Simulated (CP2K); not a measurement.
# GFN1-xTB run of CH5FOSn (SMILES C[O][SnH2][F]), part 2 of 2

CP2K 2026.2.

## 3. The triplet

Input file molecule.inp:

```
&GLOBAL
  PROJECT_NAME molecule
  RUN_TYPE ENERGY
  PRINT_LEVEL MEDIUM
&END GLOBAL
&FORCE_EVAL
  METHOD Quickstep
  &DFT
    MULTIPLICITY 3
    UKS T
    # Quickstep
    &QS
      METHOD XTB
      EPS_DEFAULT 1.0E-10
      &XTB
        GFN_TYPE 1
        CHECK_ATOMIC_CHARGES F
      &END XTB
    &END QS
    # cluster boundary conditions
    &POISSON
      PERIODIC NONE
      POISSON_SOLVER ANALYTIC
    &END POISSON
    &SCF
      SCF_GUESS ATOMIC
      EPS_SCF 1.0E-06
      MAX_SCF 50
      &OT
        MINIMIZER DIIS
        PRECONDITIONER FULL_ALL
      &END OT
      &OUTER_SCF
        EPS_SCF 1.0E-06
        MAX_SCF 10
      &END OUTER_SCF
    &END SCF
    # extra output
    &PRINT
      &MOMENTS
        PERIODIC F
        REFERENCE COM
        MAX_MOMENT 1
      &END MOMENTS
      &MO_CUBES
        NLUMO 3
        NHOMO -1
        WRITE_CUBE F
      &END MO_CUBES
      &HIRSHFELD OFF
      &END HIRSHFELD
    &END PRINT
  &END DFT
  &SUBSYS
    # vacuum box
    &CELL
      ABC 15.2 16.8 14.5
      PERIODIC NONE
    &END CELL
    &COORD
      UNIT bohr
      C      0.9798230     2.5944050     0.1324698
      O      1.6402823     0.1545796    -0.7063796
      Sn    -0.7549456    -2.6236958    -0.4607152
      F     -1.3178950    -3.0791197     3.1000957
      H      2.4817773     3.8937807    -0.4367157
      H     -0.7948188     3.2724387    -0.7056237
      H      0.7976534     2.6800096     2.1937831
      H     -3.6207153    -1.7466739    -1.6249755
      H      0.7557015    -5.2328406    -1.5238751
    &END COORD
    &TOPOLOGY
      &CENTER_COORDINATES
      &END CENTER_COORDINATES
    &END TOPOLOGY
  &END SUBSYS
&END FORCE_EVAL
```

Launch:

```
$ OMP_NUM_THREADS=1 cp2k.psmp -i molecule.inp -o molecule.out
```

The log of the run:

```text
CP2K| version string:                                       CP2K version 2026.2
 CP2K| Input file name                                              molecule.inp

 GLOBAL| Basis set file name                                           BASIS_SET
 GLOBAL| Potential file name                                           POTENTIAL
 GLOBAL| Coordinate file name                                      __STD_INPUT__
 GLOBAL| Method name                                                        CP2K
 GLOBAL| Project name                                                   molecule
 GLOBAL| Run type                                                         ENERGY
 GLOBAL| FFT library                                                       FFTW3
 GLOBAL| Diagonalization library                                       ScaLAPACK
 GLOBAL| Global print level                                               MEDIUM
 GLOBAL| Total number of message passing processes                             1
 GLOBAL| Number of threads for this process                                    1
 GLOBAL| CPU model name                                                  UNKNOWN

 CELL| Volume [angstrom^3]:                                          3702.720000
 CELL| Vector a [angstrom]:      15.200     0.000     0.000   |a| =    15.200000
 CELL| Vector b [angstrom]:       0.000    16.800     0.000   |b| =    16.800000
 CELL| Vector c [angstrom]:       0.000     0.000    14.500   |c| =    14.500000
 CELL| Angle (b,c), alpha [degree]:                                    90.000000
 CELL| Angle (a,c), beta  [degree]:                                    90.000000
 CELL| Angle (a,b), gamma [degree]:                                    90.000000
 CELL| Numerically orthorhombic:                                             YES
 CELL| Periodicity                                                          NONE

 GENERATE|  Preliminary Number of Bonds generated:                             0
 GENERATE|  Achieved consistency in connectivity generation.

 xTB| Parameter file                                             xTB1_parameters
 xTB| Basis expansion STO-NG                                                   6
 xTB| Basis expansion STO-NG for Hydrogen                                      4
 xTB| Repulsive pair potential accuracy                               0.1000E-09
 xTB| Repulsive enhancement factor                                      0.000000
 xTB| Halogen interaction potential                                            T
 xTB| Halogen interaction potential cutoff radius                         20.000
 xTB| Nonbonded interactions                                                   F
 xTB| vdW potential type:                                              DFTD3(BJ)
 xTB| D3 Dispersion: Parameter                                         dftd3.dat
 xTB| Huckel constants ks kp kd                        1.850     2.250     2.000
 xTB| Huckel constants ksp k2sh                                  2.080     2.850
 xTB| Mataga-Nishimoto exponent                                            2.000
 xTB| Repulsion potential exponent                                         1.500
 xTB| Coordination number scaling kcn(s) kcn(p) kc     0.006    -0.003    -0.005
 xTB| Electronegativity scaling                                           -0.007
 xTB| Halogen potential scaling kxr kx2                          1.300     0.440
 xTB| SCC mixer:                                                       AUTO
 xTB| tblite accuracy:                                                 1.000E+00
 xTB| tblite SCC mixer damping:                                            0.400
 xTB| tblite SCC mixer iterations:                                           250
 xTB| tblite SCC mixer memory:                                               250
 xTB| tblite SCC mixer solver:                                         GVD
 xTB| tblite SCC mixer omega0:                                         1.000E-02
 xTB| tblite SCC mixer min weight:                                     1.000E+00
 xTB| tblite SCC mixer max weight:                                     1.000E+05
 xTB| tblite SCC mixer weight factor:                                  1.000E-02

 vdW POTENTIAL|                                                   Pair Potential
 vdW POTENTIAL|          DFT-D3 (Version 3.1)
 vdW POTENTIAL|          Potential Form: S. Grimme et al, JCP 132: 154104 (2010)
 vdW POTENTIAL|          BJ Damping: S. Grimme et al, JCC 32: 1456 (2011)
 vdW POTENTIAL|          Cutoff Radius [Bohr]:                             15.00
 vdW POTENTIAL|          s6 Scaling Factor:                               1.0000
 vdW POTENTIAL|          a1 Damping Factor:                               0.6300
 vdW POTENTIAL|          s8 Scaling Factor:                               2.4000
 vdW POTENTIAL|          a2 Damping Factor:                               5.0000
 vdW POTENTIAL|          Cutoff for CN calculation:                   0.1000E-05

 ATOMIC KIND INFORMATION

  1. Atomic kind: C                                     Number of atoms:       1

     Orbital Basis Set                                             Carbon_STO-6G

       Number of orbital shell sets:                                           2
       Number of orbital shells:                                               2
       Number of primitive Cartesian functions:                               12
       Number of Cartesian basis functions:                                    4
       Number of spherical basis functions:                                    4
       Norm type:                                                              2

[... 131 lines left out ...]
 Number of electrons:                                                         12
 Number of occupied orbitals:                                                 12
 Number of molecular orbitals:                                                12

 Number of orbital functions:                                                 31
 Number of independent orbital functions:                                     31

 SCF WAVEFUNCTION OPTIMIZATION

  ----------------------------------- OT ---------------------------------------
  Minimizer      : DIIS                : direct inversion
                                         in the iterative subspace
                                         using   7 DIIS vectors
                                         safer DIIS on
  Preconditioner : FULL_ALL            : diagonalization, state selective
  Precond_solver : DEFAULT
  stepsize       :    0.15000000                  energy_gap     :    0.08000000
  eps_taylor     :   0.10000E-15                  max_taylor     :             4
  ----------------------------------- OT ---------------------------------------

  Step     Update method      Time    Convergence         Total energy    Change
  ------------------------------------------------------------------------------
     1 OT DIIS     0.15E+00    0.0     0.06264851       -16.6605431461 -1.67E+01
     2 OT DIIS     0.15E+00    0.0     0.04590757       -16.8298405967 -1.69E-01
     3 OT DIIS     0.15E+00    0.0     0.01837122       -16.8740800275 -4.42E-02
[... 42 lines of this table left out ...]
    46 OT DIIS     0.15E+00    0.0     0.00000083       -16.9043996081 -1.09E-09

  *** SCF run converged in    46 steps ***

  Core Hamiltonian energy:                                    -17.03268277016531
  Repulsive potential energy:                                   0.06792395031456
  Electronic energy:                                            0.06538708196557
  DFTB3 3rd order energy:                                      -0.00279509711967
  Dispersion energy:                                           -0.00223277306743
  Correction for halogen bonding:                               0.00000000000000

  Total energy:                                               -16.90439960807229

  outer SCF iter =    1 RMS gradient =   0.83E-06 energy =        -16.9043996081
  outer SCF loop converged in   1 iterations or   46 steps

 MULLIKEN POPULATION ANALYSIS

 # Atom  Element  Kind  Atomic population (alpha,beta)   Net charge  Spin moment
      1   C          1           1.935016     1.880327     0.184657     0.054689
      2   O          2           3.400511     3.051432    -0.451943     0.349079
      3   Sn         3           1.922329     1.623206     0.454465     0.299123
[... 5 lines of this table left out ...]
      9   H          5           0.709341     0.291393    -0.000734     0.417948
 # Total charge and spin        14.000000    12.000000     0.000000

 TB_DIPOLE| Dipole type                                             non-periodic
 TB_DIPOLE| Ref. Point [Bohr]      14.48028763      14.59056188      12.91833403
 TB_DIPOLE| Moment [a.u.]          -0.44939182       0.63256888      -0.85337184
 TB_DIPOLE| Moment [Debye]         -1.14223998       1.60782956      -2.16905466
 TB_DIPOLE| Derivative [a.u.]       0.00000000       0.00000000       0.00000000

 -------------------------------------------------------------------------------
 ----                             MULTIGRID INFO                            ----
 -------------------------------------------------------------------------------
 total grid count     :          4970              cutoff [a.u.]            1.00

 PW_GRID| Information for grid number                                          2
 PW_GRID| Cutoff [a.u.]                                                      1.0
 PW_GRID| spherical cutoff:                                                   NO
 PW_GRID|   Bounds   1             -7       7                Points:          15
 PW_GRID|   Bounds   2             -7       7                Points:          15
 PW_GRID|   Bounds   3             -7       7                Points:          15
 PW_GRID| Volume element (a.u.^3)   7.404         Volume (a.u.^3)     24987.1934
 PW_GRID| Grid span                                                    FULLSPACE

 POISSON| Solver                                                        ANALYTIC
 POISSON| Periodicity                                                       NONE

  Eigenvalues of the occupied subspace spin            1
 ---------------------------------------------
      -0.94345734     -0.77519773     -0.75630908     -0.65762603
      -0.58328353     -0.58002713     -0.57670040     -0.50407778
      -0.49949027     -0.49474459     -0.47877771     -0.47538861
      -0.47240838     -0.23467288
 Fermi Energy [eV] :   -6.385774

  Eigenvalues of the occupied subspace spin            2
 ---------------------------------------------
      -0.94345734     -0.77519773     -0.75630908     -0.65762603
      -0.58328353     -0.58002713     -0.57670040     -0.50407778
      -0.49949027     -0.49474459     -0.47877771     -0.47538861
 Fermi Energy [eV] :  -12.935982

 ENERGY| Total FORCE_EVAL ( QS ) energy [hartree]            -16.904399608072286

 MEMORY| Estimated peak process memory [MiB]                                 154

 -------------------------------------------------------------------------------
 ----                             MULTIGRID INFO                            ----
 -------------------------------------------------------------------------------
 total grid count     :         11461              cutoff [a.u.]            1.00

 -------------------------------------------------------------------------------
 -                                                                             -
 -                                T I M I N G                                  -
 -                                                                             -
 -------------------------------------------------------------------------------
 SUBROUTINE                       CALLS  ASD         SELF TIME        TOTAL TIME
                                MAXIMUM       AVERAGE  MAXIMUM  AVERAGE  MAXIMUM
 CP2K                                 1  1.0    0.005    0.005    0.614    0.614
 qs_energies                          1  2.0    0.000    0.000    0.553    0.553
 scf_env_do_scf                       1  3.0    0.000    0.000    0.543    0.543
 scf_env_do_scf_inner_loop           46  4.0    0.003    0.003    0.535    0.535
 qs_scf_new_mos                      46  5.0    0.000    0.000    0.503    0.503
 qs_scf_loop_do_ot                   46  6.0    0.000    0.000    0.502    0.502
 ot_scf_mini                         46  7.0    0.001    0.001    0.481    0.481
 dbcsr_multiply_generic            2134 10.2    0.028    0.028    0.434    0.434
 ot_mini                             46  8.0    0.000    0.000    0.320    0.320
 qs_ot_get_derivative                92  9.0    0.000    0.000    0.247    0.247
 qs_ot_get_derivative_diag           90 10.0    0.001    0.001    0.189    0.189
 make_m2s                          4268 11.2    0.013    0.013    0.186    0.186
 multiply_cannon                   2134 11.2    0.070    0.070    0.117    0.117
 qs_ot_get_p                         94  8.0    0.000    0.000    0.106    0.106
 make_images                       4268 12.2    0.036    0.036    0.102    0.102
 -------------------------------------------------------------------------------

 -------------------------------------------------------------------------------
```

Run time: 0.83 s. Hardware: 1 thread of Arm Neoverse V2, shared host.

## 4. Summary of results

This closing draws on all 2 parts.

Level: GFN1-xTB.

| quantity | value |
| --- | --- |
| singlet: total energy | -17.13663 Eh |
| singlet: dipole moment (from atomic charges alone) | 3.19 D |
| singlet: HOMO energy | -12.47 eV |
| singlet: dispersion energy | -5.86 kJ/mol |
| triplet: total energy | -16.90440 Eh |
| triplet: dipole moment (from atomic charges alone) | 2.93 D |
| triplet: HOMO energy (highest over α and β) | -6.39 eV |
| triplet: dispersion energy | -5.86 kJ/mol |
| vertical energy of the triplet above the singlet | 6.319 eV |

What this shows: The method runs without spin polarisation, so open shells lack the exchange term that lowers high spin: such gaps come out too high and can have the wrong sign. At this shape the triplet lies 6.32 eV (610 kJ/mol) above the singlet. The dipole (singlet) comes from point charges on the atoms alone, without atomic dipoles, so it is partial. The dipole (triplet) comes from point charges on the atoms alone, without atomic dipoles, so it is partial.
